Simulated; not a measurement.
# ZnGaC2N2: what a guessed cell relaxes into, part 2 of 4

Where does this trial cell of ZnGaC2N2 go when cell and atoms are let free?

DFT PBE, scalar-relativistic, plane waves, PAW.

**4. A loose first relaxation**

input.yaml reads:

```yaml
crystal:
  lattice:
    - [3.51900999, 0.0, 0.0]
    - [-1.44310231, 3.3275944, 0.0]
    - [-0.04490377, -1.08693248, 8.88682847]
  atoms:
    - { symbol: Zn, position: [0.5, 0.5, 0.5] }
    - { symbol: Ga, position: [0.0, 0.0, 0.0] }
    - { symbol: C, position: [0.81314674, 0.81314674, 0.18685326] }
    - { symbol: C, position: [0.18685326, 0.18685326, 0.81314674] }
    - { symbol: "N", position: [0.69784173, 0.69784173, 0.30215827] }
    - { symbol: "N", position: [0.30215827, 0.30215827, 0.69784173] }
basis:
  ecutwfc: 420
kpoints:
  mp_grid: { grid: [6, 6, 2] }
hamiltonian:
  xc: pbe
scf:
  occupations: { method: gaussian, width: 0.1 }
  lower_state_search: "off"
output:
  forces: true
  stress: true
  eigenvalues: true
relax:
  adjacent_minimum: "off"
  f_tol: 0.04
  max_steps: 70
  cell: { stress_tol: 0.4 }
```

Started as:

```bash
dft run input.yaml --threads 1 --pin off --max-ram 2560MiB --backend cpu --events-out ev --progress --plain --runs-dir out
```

Standard output:

```text
Warning: RAYON_NUM_THREADS=1 ignored (pool sized by the plan → 1); use --threads N
Engine: dft, x86_64-unknown-linux-gnu
Pseudopotentials: kind: paw
Pseudopotential: Zn, paw, valence charge 12, recommended cutoff 420 eV (normal), Zn.paw
Pseudopotential: Ga, paw, valence charge 13, recommended cutoff 420 eV (normal), Ga.paw
Pseudopotential: C, paw, valence charge 4, recommended cutoff 420 eV (normal), C.paw
Pseudopotential: N, paw, valence charge 5, recommended cutoff 420 eV (normal), N.paw
Functional definition: PBE
  parameter kappa = 0.804
  parameter beta = 0.06672455060314922
  exchange = pbe_x(kappa = kappa, mu = beta*pi^2/3)
  correlation = pbe_c(beta = beta)
Crystal: 6 atoms, lattice volume = 104.063 Å³
Basis set: ecut = 420 eV, 2021 PW (Γ), exchange–correlation on 48×50×120 points (8 copies of the dense FFT grid, shifted against one another)
Bands: 28, of which v1, the nominal top of the filled ones, is band 22 counted from 1 (21 counted from 0)
Symmetry: 2 space group operations
Space group: P-1 (ITA 2), of the structure as read, at distance tolerance 4.7e-5 Å
k-points: 40 of 72
Non-local potential: Zn, projectors of the file, l = 0: 2, l = 1: 2, l = 2: 3, l = 3: 1
Non-local potential: Ga, projectors of the file, l = 0: 2, l = 1: 2, l = 2: 3, l = 3: 1
Non-local potential: C, projectors of the file, l = 0: 2, l = 1: 2, l = 2: 1
Non-local potential: N, projectors of the file, l = 0: 2, l = 1: 2, l = 2: 1
PAW form: soft (Blöchl's): semilocal exchange-correlation on the pseudo side does not see the compensation charge
PAW one-centre angular grid: Zn, 590 points (default); XC on 64 Gauss nodes
PAW one-centre angular grid: Ga, 590 points (default); XC on 64 Gauss nodes
PAW one-centre angular grid: C, 110 points (default); XC on 64 Gauss nodes
PAW one-centre angular grid: N, 110 points (default); XC on 64 Gauss nodes
Initial density: superposition of atomic densities (neutral atoms: chi_scale 0, normalization atom), corrected by the library's trained network
Initial wavefunctions: pseudopotential atomic-orbital guess
Functional: x = pbe(κ = 0.804, μ = 0.2195149727645171), c = pbe(β = 0.06672455060314922)
SCF iter   1: F=—  HF=-8366.451723 eV  |F-HF|=—  |Δ(HF+E_count)|=         —  Δρ=1.88e-2  dr2=2.29e0  ethr=1.77e-3  ⟨swp⟩=6.0  Hψ=5335  notcnv=0
preconditioner: auto → LDOS  [metal: Δε(μ)=0.052 eV  Ē_g=12.545 eV  σ=0.100 eV  W_gap=0.29  n_scr=28 (ndim 8)  ℏωp=23.9 eV  f_vac=0.018  D(μ)=1.92/eV (n_scr^D=4)  β→1.0]
SCF iter   2: F=—  HF=-8366.280516 eV  |F-HF|=—  |Δ(HF+E_count)|=   1.71e-1  Δρ=1.28e-2  dr2=2.39e-1  ethr=1.77e-3  ⟨swp⟩=2.3  Hψ=1898  notcnv=0  defer=58
SCF iter   3: F=—  HF=-8366.251298 eV  |F-HF|=—  |Δ(HF+E_count)|=   2.92e-2  Δρ=5.49e-3  dr2=6.64e-2  ethr=5.55e-4  ⟨swp⟩=2.0  Hψ=2142  notcnv=0  defer=58
SCF iter   4: F=—  HF=-8366.243496 eV  |F-HF|=—  |Δ(HF+E_count)|=   7.80e-3  Δρ=1.79e-3  dr2=4.75e-3  ethr=1.54e-4  ⟨swp⟩=2.0  Hψ=1743  notcnv=0  defer=57
SCF iter   5: F=—  HF=-8366.242756 eV  |F-HF|=—  |Δ(HF+E_count)|=   7.40e-4  Δρ=6.06e-4  dr2=5.89e-4  ethr=1.10e-5  ⟨swp⟩=2.1  Hψ=1641  notcnv=0  defer=57
SCF iter   6: F=—  HF=-8366.242689 eV  |F-HF|=—  |Δ(HF+E_count)|=   6.77e-5  Δρ=1.47e-4  dr2=3.00e-5  ethr=1.37e-6  ⟨swp⟩=2.0  Hψ=1431  notcnv=0  defer=57
SCF iter   7: F=—  HF=-8366.242692 eV  |F-HF|=—  |Δ(HF+E_count)|=   3.70e-6  Δρ=6.73e-5  dr2=3.82e-6  ethr=6.97e-8  ⟨swp⟩=2.0  Hψ=1845  notcnv=0  defer=57
SCF iter   8: F=—  HF=-8366.242694 eV  |F-HF|=—  |Δ(HF+E_count)|=   1.32e-6  Δρ=2.06e-5  dr2=4.19e-7  ethr=8.88e-9  ⟨swp⟩=2.0  Hψ=1845  notcnv=0  defer=57
SCF iter   9: F=-8366.242694 eV  HF=-8366.242694 eV  |F-HF|=3.44e-8  |Δ(HF+E_count)|=   3.89e-7  Δρ=5.55e-6  dr2=7.39e-8  ethr=2.33e-10  ⟨swp⟩=9.7  Hψ=5138  notcnv=0
SCF 1 converged in 9 iterations: F = -8366.242694 eV  dr2 = 7.39e-8
relax step   1: F+E_penalty+E_count = -8366.24269398 eV  Δ(F+E_penalty+E_count) = +0.000e0 eV  max|allowed force component| = 2.222e0 eV/Å  Δτ_max = 0.0000 Å  P = -1.259 GPa  Ω = 104.063 Å³  (9 SCF iters, dr2 threshold 1.00e-7 eV, accepted)
Crystal: 6 atoms, lattice volume = 98.088 Å³
Basis set: ecut = 420 eV, 1933 PW (Γ), exchange–correlation on 48×50×120 points (8 copies of the dense FFT grid, shifted against one another)
Initial density: handed on by an earlier stage of this run
Initial wavefunctions: those handed on with the density
iter 1 solved again at ethr=1.27e-4 eV; its pass at ethr=3.10e-3 eV (dr2=5.47e-2 eV) is discarded
SCF iter   1: F=—  HF=-8366.713744 eV  |F-HF|=—  |Δ(HF+E_count)|=         —  Δρ=7.81e-3  dr2=5.43e-2  ethr=1.27e-4  ⟨swp⟩=1.2  Hψ=7351  notcnv=0
preconditioner: auto → Kerker (q_TF=auto, 2.378 Å⁻¹)  [metal: Δε(μ)=0.017 eV  Ē_g=12.563 eV  σ=0.100 eV  W_gap=0.09  n_scr=26 (ndim 8)  ℏωp=24.6 eV  f_vac=0.007  D(μ)=2.28/eV (n_scr^D=10)]
SCF iter   2: F=—  HF=-8366.712129 eV  |F-HF|=—  |Δ(HF+E_count)|=   1.61e-3  Δρ=4.05e-3  dr2=1.09e-2  ethr=1.26e-4  ⟨swp⟩=1.2  Hψ=1129  notcnv=0
SCF iter   3: F=—  HF=-8366.712457 eV  |F-HF|=—  |Δ(HF+E_count)|=   3.28e-4  Δρ=1.63e-3  dr2=5.08e-3  ethr=2.54e-5  ⟨swp⟩=2.4  Hψ=1950  notcnv=0
SCF iter   4: F=—  HF=-8366.711847 eV  |F-HF|=—  |Δ(HF+E_count)|=   6.10e-4  Δρ=4.50e-4  dr2=3.35e-4  ethr=1.18e-5  ⟨swp⟩=2.0  Hψ=1375  notcnv=0
SCF iter   5: F=—  HF=-8366.711977 eV  |F-HF|=—  |Δ(HF+E_count)|=   1.30e-4  Δρ=4.12e-4  dr2=1.47e-4  ethr=7.79e-7  ⟨swp⟩=3.0  Hψ=2287  notcnv=0
SCF iter   6: F=—  HF=-8366.711931 eV  |F-HF|=—  |Δ(HF+E_count)|=   4.64e-5  Δρ=1.50e-4  dr2=2.91e-5  ethr=3.41e-7  ⟨swp⟩=2.9  Hψ=2341  notcnv=0
SCF iter   7: F=—  HF=-8366.711934 eV  |F-HF|=—  |Δ(HF+E_count)|=   2.91e-6  Δρ=6.08e-5  dr2=5.81e-6  ethr=6.76e-8  ⟨swp⟩=2.9  Hψ=2079  notcnv=0
SCF iter   8: F=—  HF=-8366.711936 eV  |F-HF|=—  |Δ(HF+E_count)|=   2.26e-6  Δρ=4.00e-5  dr2=1.32e-6  ethr=1.35e-8  ⟨swp⟩=2.0  Hψ=1902  notcnv=0
SCF iter   9: F=-8366.711935 eV  HF=-8366.711935 eV  |F-HF|=1.62e-8  |Δ(HF+E_count)|=   5.55e-7  Δρ=1.19e-5  dr2=1.72e-7  ethr=1.40e-9  ⟨swp⟩=7.5  Hψ=6189  notcnv=0
SCF 2 converged in 9 iterations: F = -8366.711935 eV  dr2 = 1.72e-7
relax step   2: F+E_penalty+E_count = -8366.71193534 eV  Δ(F+E_penalty+E_count) = -4.692e-1 eV  max|allowed force component| = 4.748e-1 eV/Å  Δτ_max = 0.0296 Å  P = -3.097 GPa  Ω = 98.088 Å³  energy of the carried Pulay correction = +1.191e-2 eV  (9 SCF iters, dr2 threshold 6.00e-7 eV, accepted)
Crystal: 6 atoms, lattice volume = 92.346 Å³
Basis set: ecut = 420 eV, 1821 PW (Γ), exchange–correlation on 48×50×120 points (8 copies of the dense FFT grid, shifted against one another)
iter 1 solved again at ethr=1.65e-3 eV; its pass at ethr=3.10e-3 eV (dr2=7.11e-1 eV) is discarded
SCF iter   1: F=—  HF=-8367.131459 eV  |F-HF|=—  |Δ(HF+E_count)|=         —  Δρ=1.67e-2  dr2=7.10e-1  ethr=1.65e-3  ⟨swp⟩=1.1  Hψ=8123  notcnv=0
preconditioner: auto → Kerker (q_TF=auto, 2.402 Å⁻¹)  [metal: Δε(μ)=0.032 eV  Ē_g=12.754 eV  σ=0.100 eV  W_gap=0.18  n_scr=24 (ndim 8)  ℏωp=25.3 eV  f_vac=0.001  D(μ)=2.26/eV (n_scr^D=8)]
SCF iter   2: F=—  HF=-8367.084515 eV  |F-HF|=—  |Δ(HF+E_count)|=   4.69e-2  Δρ=7.62e-3  dr2=1.73e-1  ethr=1.65e-3  ⟨swp⟩=2.4  Hψ=1357  notcnv=0
SCF iter   3: F=—  HF=-8367.076516 eV  |F-HF|=—  |Δ(HF+E_count)|=   8.00e-3  Δρ=5.38e-3  dr2=6.01e-2  ethr=4.01e-4  ⟨swp⟩=2.1  Hψ=2420  notcnv=0  defer=35
SCF iter   4: F=—  HF=-8367.063865 eV  |F-HF|=—  |Δ(HF+E_count)|=   1.27e-2  Δρ=1.72e-3  dr2=2.16e-3  ethr=1.40e-4  ⟨swp⟩=2.4  Hψ=1854  notcnv=0  defer=35
SCF iter   5: F=—  HF=-8367.064783 eV  |F-HF|=—  |Δ(HF+E_count)|=   9.18e-4  Δρ=1.16e-3  dr2=2.57e-3  ethr=5.02e-6  ⟨swp⟩=3.0  Hψ=2381  notcnv=0  defer=10
SCF iter   6: F=—  HF=-8367.064089 eV  |F-HF|=—  |Δ(HF+E_count)|=   6.94e-4  Δρ=5.83e-4  dr2=7.40e-4  ethr=5.02e-6  ⟨swp⟩=2.3  Hψ=1738  notcnv=0  defer=10
SCF iter   7: F=—  HF=-8367.063995 eV  |F-HF|=—  |Δ(HF+E_count)|=   9.34e-5  Δρ=2.72e-4  dr2=4.15e-5  ethr=1.72e-6  ⟨swp⟩=2.5  Hψ=2013  notcnv=0  defer=10
SCF iter   8: F=—  HF=-8367.064081 eV  |F-HF|=—  |Δ(HF+E_count)|=   8.55e-5  Δρ=1.30e-4  dr2=4.62e-5  ethr=9.65e-8  ⟨swp⟩=2.9  Hψ=2129  notcnv=0  defer=10
SCF iter   9: F=—  HF=-8367.064079 eV  |F-HF|=—  |Δ(HF+E_count)|=   1.41e-6  Δρ=9.77e-5  dr2=7.41e-6  ethr=9.65e-8  ⟨swp⟩=2.0  Hψ=1874  notcnv=0  defer=10
SCF iter  10: F=-8367.064078 eV  HF=-8367.064078 eV  |F-HF|=1.38e-7  |Δ(HF+E_count)|=   1.62e-6  Δρ=2.05e-5  dr2=4.98e-7  ethr=1.40e-9  ⟨swp⟩=10.9  Hψ=8070  notcnv=0
SCF 3 converged in 10 iterations: F = -8367.064078 eV  dr2 = 4.98e-7
relax step   3: F+E_penalty+E_count = -8367.06407752 eV  Δ(F+E_penalty+E_count) = -3.521e-1 eV  max|allowed force component| = 6.446e-1 eV/Å  Δτ_max = 0.0552 Å  P = -2.060 GPa  Ω = 92.346 Å³  energy of the carried Pulay correction = +2.405e-2 eV  (10 SCF iters, dr2 threshold 6.00e-7 eV, accepted)
[... from here on, the SCF cycles and remarks between the steps are left out ...]
relax step   4: F+E_penalty+E_count = -8367.30877304 eV  Δ(F+E_penalty+E_count) = -2.447e-1 eV  max|allowed force component| = 7.762e-1 eV/Å  Δτ_max = 0.0742 Å  P = -0.251 GPa  Ω = 87.512 Å³  energy of the carried Pulay correction = +3.483e-2 eV  (10 SCF iters, dr2 threshold 6.00e-7 eV, accepted)
relax step   5: F+E_penalty+E_count = -8367.48168788 eV  Δ(F+E_penalty+E_count) = -1.729e-1 eV  max|allowed force component| = 6.594e-1 eV/Å  Δτ_max = 0.0956 Å  P = -0.780 GPa  Ω = 86.699 Å³  energy of the carried Pulay correction = +3.670e-2 eV  (9 SCF iters, dr2 threshold 6.00e-7 eV, accepted)
relax step   6: F+E_penalty+E_count = -8367.60415934 eV  Δ(F+E_penalty+E_count) = -1.225e-1 eV  max|allowed force component| = 2.392e-1 eV/Å  Δτ_max = 0.0844 Å  P = -0.209 GPa  Ω = 83.461 Å³  energy of the carried Pulay correction = +4.429e-2 eV  (9 SCF iters, dr2 threshold 6.00e-7 eV, accepted)
relax step   7: F+E_penalty+E_count = -8367.64735905 eV  Δ(F+E_penalty+E_count) = -4.320e-2 eV  max|allowed force component| = 2.540e-1 eV/Å  Δτ_max = 0.0924 Å  P = -0.586 GPa  Ω = 83.313 Å³  energy of the carried Pulay correction = +4.465e-2 eV  (9 SCF iters, dr2 threshold 6.00e-7 eV, accepted)
relax step   8: F+E_penalty+E_count = -8367.66388156 eV  Δ(F+E_penalty+E_count) = -1.652e-2 eV  max|allowed force component| = 7.623e-1 eV/Å  Δτ_max = 0.0945 Å  P = +1.257 GPa  Ω = 83.064 Å³  energy of the carried Pulay correction = +4.524e-2 eV  (9 SCF iters, dr2 threshold 6.00e-7 eV, accepted)
relax step   9: F+E_penalty+E_count = -8367.67241544 eV  Δ(F+E_penalty+E_count) = -8.534e-3 eV  max|allowed force component| = 1.978e-1 eV/Å  Δτ_max = 0.0737 Å  P = +0.340 GPa  Ω = 82.870 Å³  energy of the carried Pulay correction = +4.571e-2 eV  (10 SCF iters, dr2 threshold 6.00e-7 eV, accepted)
relax step  10: F+E_penalty+E_count = -8367.67416292 eV  Δ(F+E_penalty+E_count) = -1.747e-3 eV  max|allowed force component| = 5.891e-2 eV/Å  Δτ_max = 0.0253 Å  P = -0.188 GPa  Ω = 83.743 Å³  energy of the carried Pulay correction = +4.362e-2 eV  (8 SCF iters, dr2 threshold 6.00e-7 eV, accepted)
relax step  11: F+E_penalty+E_count = -8367.67528831 eV  Δ(F+E_penalty+E_count) = -1.125e-3 eV  max|allowed force component| = 1.863e-2 eV/Å  Δτ_max = 0.0117 Å  P = +0.064 GPa  Ω = 83.627 Å³  energy of the carried Pulay correction = +4.390e-2 eV  (6 SCF iters, dr2 threshold 5.93e-7 eV, accepted)
relax step  12: F+E_penalty+E_count = -8367.75726719 eV  Δ(F+E_penalty+E_count) = -8.198e-2 eV  max|allowed force component| = 3.560e-2 eV/Å  Δτ_max = 0.0000 Å  P = +1.091 GPa  Ω = 83.627 Å³  stress off target by 3.46e0 GPa  SCF on the basis re-selected at this cell (its energy is not comparable with the rows above)  (9 SCF iters)
relax step  13: F+E_penalty+E_count = -8367.79339915 eV  Δ(F+E_penalty+E_count) = -3.613e-2 eV  max|allowed force component| = 3.585e-2 eV/Å  Δτ_max = 0.0371 Å  P = +0.539 GPa  Ω = 83.984 Å³  energy of the carried Pulay correction = -8.974e-4 eV  (8 SCF iters, dr2 threshold 6.00e-7 eV, accepted)
relax step  14: F+E_penalty+E_count = -8367.79502060 eV  Δ(F+E_penalty+E_count) = -1.621e-3 eV  max|allowed force component| = 1.276e-1 eV/Å  Δτ_max = 0.0438 Å  P = -0.450 GPa  Ω = 85.332 Å³  energy of the carried Pulay correction = -4.264e-3 eV  (7 SCF iters, dr2 threshold 6.00e-7 eV, accepted)
relax step  15: F+E_penalty+E_count = -8367.79745581 eV  Δ(F+E_penalty+E_count) = -2.435e-3 eV  max|allowed force component| = 1.361e-2 eV/Å  Δτ_max = 0.0071 Å  P = -0.021 GPa  Ω = 84.727 Å³  energy of the carried Pulay correction = -2.764e-3 eV  (8 SCF iters, dr2 threshold 6.00e-7 eV, accepted)
iter 1 solved again at ethr=2.94e-7 eV; its pass at ethr=3.10e-3 eV (dr2=1.26e-4 eV) is discarded
SCF iter   1: F=—  HF=-8367.802668 eV  |F-HF|=—  |Δ(HF+E_count)|=         —  Δρ=6.07e-4  dr2=1.47e-5  ethr=2.94e-7  ⟨swp⟩=3.2  Hψ=7909  notcnv=0
preconditioner: auto → Kerker (q_TF=auto, 2.437 Å⁻¹)  [metal: Δε(μ)=0.063 eV  Ē_g=12.984 eV  σ=0.100 eV  W_gap=0.34  n_scr=20 (ndim 8)  ℏωp=26.5 eV  f_vac=0.000  D(μ)=2.03/eV (n_scr^D=6)]
SCF iter   2: F=—  HF=-8367.804593 eV  |F-HF|=—  |Δ(HF+E_count)|=   1.93e-3  Δρ=3.12e-4  dr2=4.02e-6  ethr=3.42e-8  ⟨swp⟩=2.0  Hψ=1687  notcnv=0
SCF iter   3: F=—  HF=-8367.805308 eV  |F-HF|=—  |Δ(HF+E_count)|=   7.15e-4  Δρ=3.49e-5  dr2=5.77e-7  ethr=9.35e-9  ⟨swp⟩=2.0  Hψ=1981  notcnv=0
SCF iter   4: F=—  HF=-8367.805311 eV  |F-HF|=—  |Δ(HF+E_count)|=   3.04e-6  Δρ=6.08e-6  dr2=2.35e-8  ethr=1.34e-9  ⟨swp⟩=2.0  Hψ=1872  notcnv=0
SCF iter   5: F=—  HF=-8367.805311 eV  |F-HF|=—  |Δ(HF+E_count)|=  2.20e-10  Δρ=2.74e-6  dr2=8.41e-9  ethr=8.93e-12  ⟨swp⟩=5.3  Hψ=4531  notcnv=0
SCF iter   6: F=—  HF=-8367.805311 eV  |F-HF|=—  |Δ(HF+E_count)|=   8.16e-9  Δρ=1.78e-6  dr2=5.09e-9  ethr=8.93e-12  ⟨swp⟩=5.0  Hψ=3780  notcnv=0
SCF iter   7: F=-8367.805311 eV  HF=-8367.805311 eV  |F-HF|=2.29e-10  |Δ(HF+E_count)|=   4.76e-9  Δρ=5.98e-7  dr2=7.91e-10  ethr=8.93e-12  ⟨swp⟩=4.0  Hψ=3598  notcnv=0
SCF 16 converged in 7 iterations: F = -8367.805311 eV  dr2 = 7.91e-10
relax step  16: F+E_penalty+E_count = -8367.80531085 eV  Δ(F+E_penalty+E_count) = -7.855e-3 eV  max|allowed force component| = 1.388e-2 eV/Å  Δτ_max = 0.0000 Å  P = +0.101 GPa  Ω = 84.727 Å³  stress off target by 3.60e-1 GPa  SCF on the basis re-selected at this cell (its energy is not comparable with the rows above)  (7 SCF iters)
basis re-selected at this cell: Δ(F+E_penalty+E_count) = -7.855e-3 eV, ΔP = +0.122 GPa vs the last step (what re-selecting the basis moved, of the pressure what is left beyond the Pulay correction that the steps carried, after the strain that the cell walked since its last selection, with what the two solves' SCF thresholds leave and, on support functions, any second-order correction that the steps lacked; it is no measure of the basis error at this ecutwfc). This SCF's stress stands 3.60e-1 GPa from its target on what of the cell is left free (relax.cell.stress_tol is 4.00e-1 GPa) and its largest allowed force component is 1.39e-2 eV/Å (relax.f_tol is 4.00e-2 eV/Å): within both
SCF converged after 7 iterations
Free energy (F): -8367.805311 eV
Harris-Foulkes:  -8367.805311 eV  (|F-HF|=2.29e-10)
Internal energy: -8367.795145 eV  (E = F + TS)
E sigma→0 (E₀):  -8367.800228 eV
Entropy (-TS):   -0.010166 eV (-1.694 meV/atom)
Fermi energy:    6.175248 eV
--- Per-component energies (eV) ---
  E_band       = -146.801833
  E_kinetic    = 672.870555
  E_local      = -4743.627323  (includes V_loc(G=0)·N_el)
  E_nonlocal   = 1190.759903
  E_hartree    = 1982.821315
  E_xc         = -413.479892
  E_vxc        = -369.493437  (∫ρ·V_xc dr)
  E_paw        = -4271.716825  (= ΣΔE_a)
  E_vpaw       = -862.954147  (= ΣTr[D̂ρ^β])
  E_aug_tail   = -0.000260  (compensation charges beyond the density's cutoff)
  E_ewald      = -2785.422618
  E_smearing   = -0.010166  (= −TS)
  E_closure    = -0.000000  (closes the sum)
  Σ components = -8367.805311   (vs F -8367.805311, Δ=0.00e0)
--- Forces (eV/Å), atoms counted from 1 ---
  atom   1  Zn     0.00000000     0.00000000     0.00000000
  atom   2  Ga     0.00000000     0.00000000     0.00000000
  atom   3  C     -0.00058283    -0.00109282     0.01388272
  atom   4  C      0.00058283     0.00109282    -0.01388272
  atom   5  N     -0.00200104    -0.00047611    -0.00920759
  atom   6  N      0.00200104     0.00047611     0.00920759
  max |Σ_I F_I| component: 0.00e0 eV/Å
--- Stress (GPa, compression-positive) ---
        0.030754       0.014075       0.095369
        0.014075       0.054122       0.182958
        0.095369       0.182958       0.218509
  P = ⅓ Tr σ = 0.1011 GPa (1.011 kbar)
--- Band table (eV; the first three rows and the last of 40) ---
  k-point 0: bands = ["-13.0818", "-13.0118", "-9.3364", "-9.1435", "-9.1391", "-9.0080", "-9.0065", "-5.0390", "-3.5591", "-3.2787", "-1.5566", "-1.5479", "-1.5441", "-1.4274", "-1.4187", "-0.7382", "2.4580", "2.4782", "2.6450", "2.6631", "4.3762", "6.4187", "10.4015", "10.4229", "11.0495", "11.0582", "12.8279", "14.0614"]
  k-point 1: bands = ["-13.0680", "-13.0265", "-9.3342", "-9.1435", "-9.1391", "-9.0080", "-9.0065", "-4.6385", "-4.5924", "-1.9815", "-1.7794", "-1.5530", "-1.5442", "-1.4275", "-1.4268", "-1.2847", "2.4866", "2.5064", "2.6147", "2.6334", "4.8514", "5.9975", "10.6027", "10.6267", "10.8157", "10.8242", "13.2868", "13.6328"]
  k-point 2: bands = ["-12.9538", "-12.8920", "-9.3188", "-9.1494", "-9.1065", "-9.0320", "-9.0129", "-4.6934", "-3.6085", "-2.6906", "-1.5986", "-1.5311", "-1.4778", "-1.4442", "-1.2574", "-0.6473", "1.8222", "2.0544", "2.3206", "2.5042", "4.6986", "6.3393", "9.2268", "9.9402", "10.1407", "10.8065", "13.5984", "13.8203"]
  k-point 39: bands = ["-12.5476", "-12.5111", "-9.2842", "-9.1700", "-9.1046", "-9.0267", "-8.9968", "-3.9283", "-2.5222", "-1.8821", "-1.7607", "-1.4914", "-1.2462", "-0.6176", "-0.6164", "-0.2878", "0.0200", "0.8182", "1.9694", "2.1200", "3.8718", "5.2782", "7.9015", "8.9697", "9.3683", "9.4138", "9.5887", "9.9891"]
--- Relaxed structure (14 steps of the walk, 14 accepted, 2 SCFs on fresh bases) ---
  F+E_penalty+E_count = -8367.80531085 eV   max|allowed force component| = 1.388e-2 eV/Å   (the final SCF, on the basis selected at the relaxed cell)
  cell:  # Å, volume = 84.7265 Å³
    - [3.095500232111922, -0.18182290044596933, 0.23468041085110833]
    - [-1.441358909265846, 2.7271429208074864, 0.37875855442483697]
    - [0.6093174353698714, 0.40442787556849535, 10.485516291536012]
  atoms:
    - { symbol: Zn, position: [0.5, 0.4999999999999999, 0.4999999999999999] }
    - { symbol: Ga, position: [0.0, 0.0, 0.0] }
    - { symbol: C, position: [0.8114512781339688, 0.8115489303915553, 0.19695693041438328] }
    - { symbol: C, position: [0.1885487218660313, 0.18845106960844485, 0.8030430695856166] }
    - { symbol: N, position: [0.6860840200977276, 0.6858951379928682, 0.3122692545902235] }
    - { symbol: N, position: [0.31391597990227255, 0.31410486200713184, 0.6877307454097765] }
```

It took 91 s on 1 thread of Intel Xeon Platinum 8488C (Sapphire Rapids), shared host; peak memory 0.51 GiB.

The steps of the relaxation:

| step | energy from step 1 (eV/cell) | largest force component (eV/Å) | pressure (GPa) | volume (Å³) |
| --- | --- | --- | --- | --- |
| 1 | 0.0000 | 2.2220 | -1.26 | 104.06 |
| 2 | -0.4692 | 0.4748 | -3.10 | 98.09 |
| 3 | -0.8214 | 0.6446 | -2.06 | 92.35 |
| 4 | -1.0661 | 0.7762 | -0.25 | 87.51 |
| 5 | -1.2390 | 0.6594 | -0.78 | 86.70 |
| 6 | -1.3615 | 0.2392 | -0.21 | 83.46 |
| 7 | -1.4047 | 0.2540 | -0.59 | 83.31 |
| 8 | -1.4212 | 0.7623 | 1.26 | 83.06 |
| 9 | -1.4297 | 0.1978 | 0.34 | 82.87 |
| 10 | -1.4315 | 0.0589 | -0.19 | 83.74 |
| 11 | -1.4326 | 0.0186 | 0.06 | 83.63 |
| 12 | -1.5146 | 0.0356 | 1.09 | 83.63 |
| 13 | -1.5507 | 0.0358 | 0.54 | 83.98 |
| 14 | -1.5523 | 0.1276 | -0.45 | 85.33 |
| 15 | -1.5548 | 0.0136 | -0.02 | 84.73 |
| 16 | -1.5626 | 0.0139 | 0.10 | 84.73 |

Step 1 is the start. Steps 12, 16 each repeat the geometry before them on a plane-wave basis chosen anew, so the energy can jump there without any move.

|  | before | after | change |
| --- | --- | --- | --- |
| a (Å) | 3.519 | 3.110 | -11.6 % |
| b (Å) | 3.627 | 3.108 | -14.3 % |
| c (Å) | 8.953 | 10.511 | +17.4 % |
| α (°) | 96.28 | 82.62 | -14.2 % |
| β (°) | 90.29 | 82.49 | -8.6 % |
| γ (°) | 113.45 | 120.25 | +6.0 % |
| volume (Å³/atom) | 17.34 | 14.12 | -18.6 % |
| shortest distance (Å) | 1.170 | 1.173 | +0.2 % |
| space group (0.01 Å) | P-1 | P-1 | same |

The run keeps the 2 symmetry operations of the start, so it could not have lowered the symmetry.

(Continued in part 3 of 4.)
